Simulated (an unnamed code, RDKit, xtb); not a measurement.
# C5H8OS2: which of the isomers drawn lies lowest?

A sample of isomers of C5H8OS2 is drawn. Aim: find which of them has the lowest free energy at 298.15 K, then its properties. The sample is small against all isomers, and the most stable one of this formula need not be in it.

Plan: many cheap relaxations first (GFN2-xTB), then density-functional screening, relaxation at B3LYP-D3(BJ)/def2-SVP, vibrations (at GFN2-xTB) and a final energy. The numbers are computed, not measured.

### Step 1. Candidates

Isomers were taken from a list of plausible structures; this is a sample, not all of them. That gives 14 candidates.

```
label                   SMILES     spin
 c151            CC1(C=O)SCCS1  singlet
 c177           CS/C=C(/C=O)SC  singlet
 c186       CS[C@@H]1CC(=O)CS1  singlet
 c287    C[C@@H]1SCS[C@@H]1C=O  singlet
 c297       CC(=O)[C@@H]1CSCS1  singlet
 c360              O=CCC1SCCS1  singlet
 c420             COCC(=C=S)SC  singlet
 c535  C#C[C@@H](SC)[S@@](C)=O  singlet
 c550         CS[C@H](C)OC=C=S  singlet
 c606               CCSCOC=C=S  singlet
 c620        CSC[S@](=O)C1=CC1  singlet
 c668       C=CC(=S)C[S@](C)=O  singlet
 c742           CC(=S)COC(C)=S  singlet
 c921         CS[C@@H]1SCCC1=O  singlet
```

Candidates are built by distance geometry, with a force field where one applies, in up to four conformers (letters a to d).

### Step 2. First filter: tight binding

All 52 starts are relaxed the same way. One of them, c360d (taken from a list of plausible isomers, embedded by distance geometry and MMFF94), in full:

start.xyz

```xyz
16
c360d
C     -0.487487    -2.109744    -2.143636
C     -1.100594    -2.116374    -0.773995
C     -1.067154    -0.766042    -0.101668
C     -0.442952     1.646759    -1.167031
C      0.397770     1.522332     0.087515
O     -1.021548    -2.588243    -3.154480
S     -1.898256     0.573882    -0.979727
S      0.645051    -0.248548     0.351807
H      0.511979    -1.709637    -2.227602
H     -0.655039    -2.878423    -0.211013
H     -2.189942    -2.416175    -0.895047
H     -1.609040    -0.844016     0.880163
H      0.113762     1.327755    -2.079388
H     -0.797064     2.683406    -1.335287
H      1.424467     1.986903    -0.093994
H     -0.025930     1.926632     0.908894
```

Command:

```sh
xtb start.xyz --gfn 2 --opt
```

The program printed (excerpt; [...] marks lines left out):

```text
* xtb version 6.7.1
[...]
          :  # basis functions                  52          :
[...]
          :  # electrons                        46          :
[...]
          :  Hamiltonian                  GFN2-xTB          :
[...]
          :  net charge                          0          :
          :  unpaired electrons                  0          :
[...]
   *** convergence criteria satisfied after 12 iterations ***
[...]
   *** GEOMETRY OPTIMIZATION CONVERGED AFTER 33 ITERATIONS ***
[...]
   *** convergence criteria satisfied after 3 iterations ***
[...]
         ::                     SUMMARY                     ::
         :::::::::::::::::::::::::::::::::::::::::::::::::::::
         :: total energy             -25.312405366651 Eh    ::
         :: gradient norm              0.000520118814 Eh/a0 ::
         :: HOMO-LUMO gap              2.781893601345 eV    ::
         ::.................................................::
         :: SCC energy               -25.555752599632 Eh    ::
         :: -> isotropic ES            0.026337395065 Eh    ::
         :: -> anisotropic ES          0.001814234913 Eh    ::
         :: -> anisotropic XC          0.014839051904 Eh    ::
         :: -> dispersion             -0.015114310109 Eh    ::
         :: repulsion energy           0.243347232981 Eh    ::
         :: add. restraining           0.000000000000 Eh    ::
         :: total charge               0.000000000000 e     ::
         :::::::::::::::::::::::::::::::::::::::::::::::::::::
[...]
        23        2.0000           -0.3799474             -10.3389 (HOMO)
        24                         -0.2777147              -7.5570 (LUMO)
[...]
     #   Z          covCN         q      C6AA      α(0)
     1   6          2.756     0.220    23.356     7.914
     2   6          3.848    -0.086    22.104     6.687
     3   6          3.838     0.070    19.381     6.263
     4   6          3.841    -0.001    20.576     6.453
     5   6          3.865    -0.003    20.588     6.452
     6   8          0.856    -0.318    20.117     6.013
     7  16          2.209    -0.169   148.188    20.488
     8  16          2.175    -0.200   149.580    20.584
     9   1          0.922     0.031     2.571     2.507
    10   1          0.924     0.079     1.991     2.206
    11   1          0.924     0.080     1.984     2.203
    12   1          0.925     0.064     2.155     2.296
    13   1          0.925     0.053     2.280     2.361
    14   1          0.925     0.063     2.160     2.298
[...]
     #   Z sym  total        # sym  WBO       # sym  WBO       # sym  WBO
 ---------------------------------------------------------------------------
     1   6      3.916 --     6      1.926     2      1.007     9      0.928
     2   6      3.993 --     1      1.007     3      0.987    11      0.963
                            10      0.935
     3   6      3.969 --     7      0.993     2      0.987     8      0.966
                            12      0.963
     4   6      3.982 --     5      1.021     7      0.992    13      0.967
                            14      0.964
     5   6      3.980 --     4      1.021     8      0.983    16      0.976
                            15      0.967
     6   8      2.099 --     1      1.926
     7  16      2.126 --     3      0.993     4      0.992
     8  16      2.088 --     5      0.983     3      0.966
     9   1      0.999 --     1      0.928
[...]
molecular dipole:
                 x           y           z       tot (Debye)
 q only:        0.201       0.286       0.523
   full:        0.356       0.379       0.476       1.792
molecular quadrupole (traceless):
[...]
          | TOTAL ENERGY              -25.312405366651 Eh   |
          | GRADIENT NORM               0.000520118814 Eh/α |
          | HOMO-LUMO GAP               2.781893601345 eV   |
           -------------------------------------------------
[...]
```

### Step 3. Distinct minima at GFN2-xTB

52 of the 52 relaxations converged; 2 ended on a minimum already found. 50 distinct structures remain, the lowest 22 here:

```csv
label,start,SMILES after,spin,energy (kcal/mol)
c186a,drawn,CS[C@@H]1CC(=O)CS1,singlet,0.0
c921a,drawn,CS[C@@H]1SCCC1=O,singlet,0.1
c921b,drawn,CS[C@@H]1SCCC1=O,singlet,0.9
c297a,drawn,CC(=O)[C@@H]1CSCS1,singlet,1.6
c921c,drawn,CS[C@@H]1SCCC1=O,singlet,1.8
c297b,drawn,CC(=O)[C@@H]1CSCS1,singlet,1.8
c186d,drawn,CS[C@@H]1CC(=O)CS1,singlet,2.2
c186b,drawn,CS[C@@H]1CC(=O)CS1,singlet,2.2
c921d,drawn,CS[C@@H]1SCCC1=O,singlet,2.4
c186c,drawn,CS[C@@H]1CC(=O)CS1,singlet,4.3
c297c,drawn,CC(=O)[C@@H]1CSCS1,singlet,4.9
c151c,drawn,CC1(C=O)SCCS1,singlet,7.7
c151b,drawn,CC1(C=O)SCCS1,singlet,7.9
c151a,drawn,CC1(C=O)SCCS1,singlet,7.9
c742b,drawn,CC(=S)COC(C)=S,singlet,9.2
c287b,drawn,C[C@@H]1SCS[C@@H]1C=O,singlet,9.3
c360d,drawn,O=CCC1SCCS1,singlet,9.9
c360a,drawn,O=CCC1SCCS1,singlet,10.1
c360b,drawn,O=CCC1SCCS1,singlet,10.2
c360c,drawn,O=CCC1SCCS1,singlet,10.4
c287c,drawn,C[C@@H]1SCS[C@@H]1C=O,singlet,10.4
c287a,drawn,C[C@@H]1SCS[C@@H]1C=O,singlet,10.5
```

### Step 4. Screening with a density functional

A choice of the minima (the low ones first, few conformers of a pattern, up to a cap) and the lowest that fell apart get a single point at r2SCAN-D4/def2-SVP on the tight-binding geometry, and one at HF/STO-3G for comparison. The lowest singlets are also tried as triplets at the same geometry (label ending in t). Within 30 kcal/mol but not screened, among others: c921c, c186b, c921d, c186c, c297c, c151a, c360b, c360c, c287a, c287d and 1 more. The first, c186a:

input.yaml

```yaml
crystal:
  periodic: [false, false, false]
  atoms:
    - {symbol: C, position_ang: [-1.837500, 1.166278, -1.628669]}
    - {symbol: C, position_ang: [-0.024946, 0.090143, 0.146118]}
    - {symbol: C, position_ang: [1.172812, 0.240982, 1.058564]}
    - {symbol: C, position_ang: [2.431422, -0.043935, 0.265411]}
    - {symbol: C, position_ang: [2.125720, -0.803963, -1.009284]}
    - {symbol: O, position_ang: [3.539817, 0.272769, 0.591495]}
    - {symbol: S, position_ang: [-0.315355, 1.649234, -0.776356]}
    - {symbol: S, position_ang: [0.387989, -1.299003, -0.967979]}
    - {symbol: H, position_ang: [-1.667686, 0.219607, -2.135892]}
    - {symbol: H, position_ang: [-2.056389, 1.946955, -2.348822]}
    - {symbol: H, position_ang: [-2.647434, 1.079964, -0.909438]}
    - {symbol: H, position_ang: [-0.946820, -0.165215, 0.665704]}
    - {symbol: H, position_ang: [1.227704, 1.235636, 1.503080]}
    - {symbol: H, position_ang: [1.128654, -0.494309, 1.867717]}
    - {symbol: H, position_ang: [2.301495, -0.151047, -1.867590]}
    - {symbol: H, position_ang: [2.757445, -1.685520, -1.105121]}
basis:
  gaussian: {orbitals: def2-SVP}
hamiltonian: {xc: {name: r2SCAN}, dispersion: d4}
scf: {lower_state_search: "off"}
```

Command:

```sh
dft run input.yaml --threads 4 --pin off --max-ram 7830MiB --events-out events.jsonl --progress --plain --runs-dir runs
```

The program printed (excerpt; [...] marks lines left out):

```text
Warning: RAYON_NUM_THREADS=4 ignored (pool sized by the plan → 4); use --threads N
Functional definition: r2SCAN
  name "r2SCAN"
[...]
1807 factors; their error is unknown
[...]
mean field -29015.28913884 eV, -1066.2922085830 hartree, gradient 4.9e-6 eV, S^2 0.000000; 0 other end points of the search recorded, 0 dependent functions left out
reference -29015.28914905 eV, -1066.2922089584 hartree; 39, 39 occupied and 121, 121 virtual orbitals, 1807 factors
Total energy: -29015.42018872 eV, -1066.2970245774 hartree
Checks for a lower state left out: stability, starts, cluster_reference, orbital_swaps, neighbouring_geometries, increment
```

Wall time 2.2 s (4 threads of Arm Neoverse V2, shared host); peak memory 0.23 GiB.

Relative energies in kcal/mol, each column from its lowest structure that stays in one piece:

```
 label                 SMILES     spin  GFN2-xTB  HF/STO-3G  r2SCAN-D4/def2-SVP
 c186a     CS[C@@H]1CC(=O)CS1  singlet       0.0        0.0                 0.0
 c921a       CS[C@@H]1SCCC1=O  singlet       0.1        3.1                 0.1
 c297b     CC(=O)[C@@H]1CSCS1  singlet       1.8        3.2                 0.5
 c297a     CC(=O)[C@@H]1CSCS1  singlet       1.6        0.9                 1.1
 c921b       CS[C@@H]1SCCC1=O  singlet       0.9        0.8                 2.0
 c186d     CS[C@@H]1CC(=O)CS1  singlet       2.2        0.9                 2.2
 c151c          CC1(C=O)SCCS1  singlet       7.7       10.5                 3.6
 c151b          CC1(C=O)SCCS1  singlet       7.9        9.4                 3.8
 c287b  C[C@@H]1SCS[C@@H]1C=O  singlet       9.3        7.4                 6.6
 c287c  C[C@@H]1SCS[C@@H]1C=O  singlet      10.4        7.2                 8.3
 c360a            O=CCC1SCCS1  singlet      10.1        7.3                 8.7
 c360d            O=CCC1SCCS1  singlet       9.9        8.8                 9.2
 c742b         CC(=S)COC(C)=S  singlet       9.2       57.2                12.8
 c177b         CS/C=C(/C=O)SC  singlet      29.1       43.2                16.7
 c177a         CS/C=C(/C=O)SC  singlet      28.2       42.7                17.9
 c742a         CC(=S)COC(C)=S  singlet      15.2       61.2                20.8
c921at       CS[C@@H]1SCCC1=O  triplet         –          –                77.6
c297bt     CC(=O)[C@@H]1CSCS1  triplet         –          –                80.9
c186at     CS[C@@H]1CC(=O)CS1  triplet         –          –                83.8
```

Measured from c186a, GFN2-xTB misplaces c177b by 12 kcal/mol against r2SCAN-D4/def2-SVP, so minima dropped on its energies alone could hide the lowest isomer.

### Step 5. Relaxing the best candidates

6 candidates are relaxed at B3LYP-D3(BJ)/def2-SVP (chosen among the lowest in one piece, one conformer a pattern). The first, c186a:

input.yaml: that of step 4 with these lines changed.

```diff
@@ -20,4 +20,10 @@
 basis:
-  gaussian: {orbitals: def2-SVP}
-hamiltonian: {xc: {name: r2SCAN}, dispersion: d4}
-scf: {lower_state_search: "off"}
+  gaussian:
+    orbitals: def2-SVP
+relax:
+  f_tol: 0.006
+hamiltonian:
+  xc: {name: B3LYP}
+  dispersion: d3bj
+scf:
+  lower_state_search: off
```

Command:

```sh
dft run input.yaml --threads 4 --pin off --max-ram 7830MiB --events-out events.jsonl --progress --plain --runs-dir runs
```

The program printed:

```text
Warning: RAYON_NUM_THREADS=4 ignored (pool sized by the plan → 4); use --threads N
The last accepted step is kept in runs//last_step.txt (removed where the run ends without a failure and the disk answers)
Functional definition: B3LYP
  name "B3LYP"
  parameter a0 = 0.2
  parameter ax = 0.72
  parameter ac = 0.81
  exchange = (1 - a0 - ax)*slater_x + ax*b88_x + a0*exact_x
  correlation = (1 - ac)*vwn_rpa_c + ac*lyp_c
these checks for a lower state are left out or cut short: stability, starts, cluster_reference, orbital_swaps, neighbouring_geometries, increment
1760 factors; integrals over basis functions are off by at most 2.8e-4 eV
mean field evaluation 1: about -29011.4906 eV, gradient 6.7e1 eV
mean field evaluation 2: about -29003.5110 eV, gradient 9.0e1 eV
mean field evaluation 4: about -29021.5224 eV, gradient 6.3e0 eV
mean field evaluation 8: about -29021.6465 eV, gradient 1.8e-1 eV
mean field evaluation 16: about -29021.6466 eV, gradient 2.9e-5 eV
mean field -29021.64656960 eV, -1066.5258398541 hartree, gradient 2.0e-6 eV, S^2 0.000000; 0 other end points of the search recorded, 0 dependent functions left out
the calculation of the forces begins
reference -29021.64684518 eV, -1066.5258499816 hartree; 39, 39 occupied and 121, 121 virtual orbitals, 1760 factors
relax step   1: F+E_penalty+E_count = -29022.55857806 eV  Δ(F+E_penalty+E_count) = +0.000e0 eV  max|allowed force component| = 6.464e-1 eV/Å  Δτ_max = 0.0000 Å  (17 SCF iters, accepted)
these checks for a lower state are left out or cut short: stability, starts, cluster_reference, orbital_swaps, neighbouring_geometries, increment
1760 factors; integrals over basis functions are off by at most 2.8e-4 eV
mean field -29021.71663000 eV, -1066.5284145264 hartree, gradient 1.0e-6 eV, S^2 0.000000; 0 other end points of the search recorded, 0 dependent functions left out
the calculation of the forces begins
reference -29021.71690746 eV, -1066.5284247229 hartree; 39, 39 occupied and 121, 121 virtual orbitals, 1760 factors
relax step   2: F+E_penalty+E_count = -29022.62303278 eV  Δ(F+E_penalty+E_count) = -6.445e-2 eV  max|allowed force component| = 2.026e-1 eV/Å  Δτ_max = 0.1154 Å  (20 SCF iters, accepted)
these checks for a lower state are left out or cut short: stability, starts, cluster_reference, orbital_swaps, neighbouring_geometries, increment
1760 factors; integrals over basis functions are off by at most 2.8e-4 eV
mean field evaluation 32: about -29021.7268 eV, gradient 2.1e-6 eV
mean field -29021.72677598 eV, -1066.5287873843 hartree, gradient 2.3e-6 eV, S^2 0.000000; 0 other end points of the search recorded, 0 dependent functions left out
the calculation of the forces begins
reference -29021.72705454 eV, -1066.5287976212 hartree; 39, 39 occupied and 121, 121 virtual orbitals, 1760 factors
relax step   3: F+E_penalty+E_count = -29022.63147842 eV  Δ(F+E_penalty+E_count) = -8.446e-3 eV  max|allowed force component| = 1.416e-1 eV/Å  Δτ_max = 0.0831 Å  (20 SCF iters, accepted)
[... from here on, the SCF cycles and remarks between the steps are left out ...]
relax step   4: F+E_penalty+E_count = -29022.63404919 eV  Δ(F+E_penalty+E_count) = -2.571e-3 eV  max|allowed force component| = 6.526e-2 eV/Å  Δτ_max = 0.0382 Å  (21 SCF iters, accepted)
relax step   5: F+E_penalty+E_count = -29022.63503864 eV  Δ(F+E_penalty+E_count) = -9.894e-4 eV  max|allowed force component| = 2.802e-2 eV/Å  Δτ_max = 0.0213 Å  (21 SCF iters, accepted)
relax step   6: F+E_penalty+E_count = -29022.63519449 eV  Δ(F+E_penalty+E_count) = -1.559e-4 eV  max|allowed force component| = 1.673e-2 eV/Å  Δτ_max = 0.0120 Å  (21 SCF iters, accepted)
relax step   7: F+E_penalty+E_count = -29022.63526342 eV  Δ(F+E_penalty+E_count) = -6.893e-5 eV  max|allowed force component| = 1.305e-2 eV/Å  Δτ_max = 0.0072 Å  (14 SCF iters, accepted)
relax step   8: F+E_penalty+E_count = -29022.63531036 eV  Δ(F+E_penalty+E_count) = -4.694e-5 eV  max|allowed force component| = 1.240e-2 eV/Å  Δτ_max = 0.0078 Å  (15 SCF iters, accepted)
relax step   9: F+E_penalty+E_count = -29022.63536871 eV  Δ(F+E_penalty+E_count) = -5.835e-5 eV  max|allowed force component| = 1.857e-2 eV/Å  Δτ_max = 0.0143 Å  (22 SCF iters, accepted)
relax step  10: F+E_penalty+E_count = -29022.63531513 eV  Δ(F+E_penalty+E_count) = +5.358e-5 eV  max|allowed force component| = 2.761e-2 eV/Å  Δτ_max = 0.0145 Å  (22 SCF iters, rejected (line search))
relax step  11: F+E_penalty+E_count = -29022.63541221 eV  Δ(F+E_penalty+E_count) = -4.350e-5 eV  max|allowed force component| = 4.363e-3 eV/Å  Δτ_max = 0.0073 Å  (15 SCF iters, accepted)
relax step  12: F+E_penalty+E_count = -29022.63543176 eV  Δ(F+E_penalty+E_count) = -1.954e-5 eV  max|allowed force component| = 6.127e-3 eV/Å  Δτ_max = 0.0125 Å  (22 SCF iters, accepted)
relax step  13: F+E_penalty+E_count = -29022.63542019 eV  Δ(F+E_penalty+E_count) = +1.156e-5 eV  max|allowed force component| = 1.978e-2 eV/Å  Δτ_max = 0.0042 Å  (14 SCF iters, rejected (line search))
these checks for a lower state are left out or cut short: stability, starts, cluster_reference, orbital_swaps, neighbouring_geometries, increment
1760 factors; integrals over basis functions are off by at most 2.7e-4 eV
mean field -29021.72624790 eV, -1066.5287679778 hartree, gradient 2.7e-6 eV, S^2 0.000000; 0 other end points of the search recorded, 0 dependent functions left out
the calculation of the forces begins
reference -29021.72652487 eV, -1066.5287781563 hartree; 39, 39 occupied and 121, 121 virtual orbitals, 1760 factors
relax step  14: F+E_penalty+E_count = -29022.63543576 eV  Δ(F+E_penalty+E_count) = -3.999e-6 eV  max|allowed force component| = 8.465e-4 eV/Å  Δτ_max = 0.0007 Å  (13 SCF iters, accepted)
Total energy: -29022.63571273 eV, -1066.5621901937 hartree
Atom 0 at    -1.756929     1.166108    -1.687429 Å, force    -0.000141    -0.000332    -0.000052 eV/Å
Atom 1 at    -0.064505     0.072070     0.254029 Å, force     0.000188    -0.000846     0.000182 eV/Å
Atom 2 at     1.188298     0.246016     1.106056 Å, force    -0.000184     0.000011     0.000054 eV/Å
Atom 3 at     2.404979    -0.001892     0.214015 Å, force     0.000035     0.000049    -0.000308 eV/Å
Atom 4 at     2.038497    -0.809706    -1.039808 Å, force    -0.000113    -0.000097    -0.000096 eV/Å
Atom 5 at     3.522924     0.370005     0.455832 Å, force    -0.000311     0.000046     0.000081 eV/Å
Atom 6 at    -0.353882     1.646392    -0.641048 Å, force     0.000052     0.000331    -0.000289 eV/Å
Atom 7 at     0.312634    -1.370894    -0.843086 Å, force    -0.000456     0.000319     0.000047 eV/Å
Atom 8 at    -1.492749     0.276202    -2.277859 Å, force     0.000115     0.000290    -0.000061 eV/Å
Atom 9 at    -1.957457     2.009540    -2.362647 Å, force     0.000102    -0.000074     0.000165 eV/Å
Atom 10 at    -2.656567     0.965081    -1.085662 Å, force     0.000091    -0.000085    -0.000065 eV/Å
Atom 11 at    -0.955213    -0.196935     0.838417 Å, force     0.000168     0.000028    -0.000061 eV/Å
Atom 12 at     1.267517     1.232640     1.586188 Å, force     0.000319     0.000261     0.000273 eV/Å
Atom 13 at     1.206552    -0.520868     1.899615 Å, force    -0.000076     0.000086     0.000228 eV/Å
Atom 14 at     2.153985    -0.159013    -1.921181 Å, force     0.000143     0.000029    -0.000003 eV/Å
Atom 15 at     2.718843    -1.666170    -1.146494 Å, force     0.000067    -0.000016    -0.000095 eV/Å
Dipole moment:    -0.482267    -0.157831    -0.045336 e Å
Checks for a lower state left out: stability, starts, cluster_reference, orbital_swaps, neighbouring_geometries, increment
```

Run time: 36 s. Hardware: 4 threads of Arm Neoverse V2, shared host; peak memory 0.47 GiB.

Energy change by step (eV): 0.0000, -0.0645, -0.0729, -0.0755, -0.0765, -0.0766, -0.0767, -0.0767, -0.0768, -0.0767, -0.0768, -0.0769, -0.0768, -0.0769.

After the run. Bond lengths: C2–C3 1.525 Å, C3–C4 1.529 Å, C4–C5 1.536 Å, C4–O6 1.203 Å, C1–S7 1.815 Å, C2–S7 1.834 Å, C2–S8 1.851 Å, C5–S8 1.825 Å, C1–H9 1.100 Å, C1–H10 1.099 Å, C1–H11 1.101 Å, C2–H12 1.099 Å, C3–H13 1.100 Å, C3–H14 1.104 Å, C5–H15 1.102 Å, C5–H16 1.099 Å. Some angles: C2–C3–C4 108.0°, C3–C2–S7 107.7°, C3–C2–S8 104.6°, S7–C2–S8 114.3°, C3–C4–C5 111.8°, C3–C4–O6 124.9°, C5–C4–O6 123.3°, C4–C5–S8 107.4°, C1–S7–C2 100.1°, C2–S8–C5 91.0°.

[end of part 1 of 2]
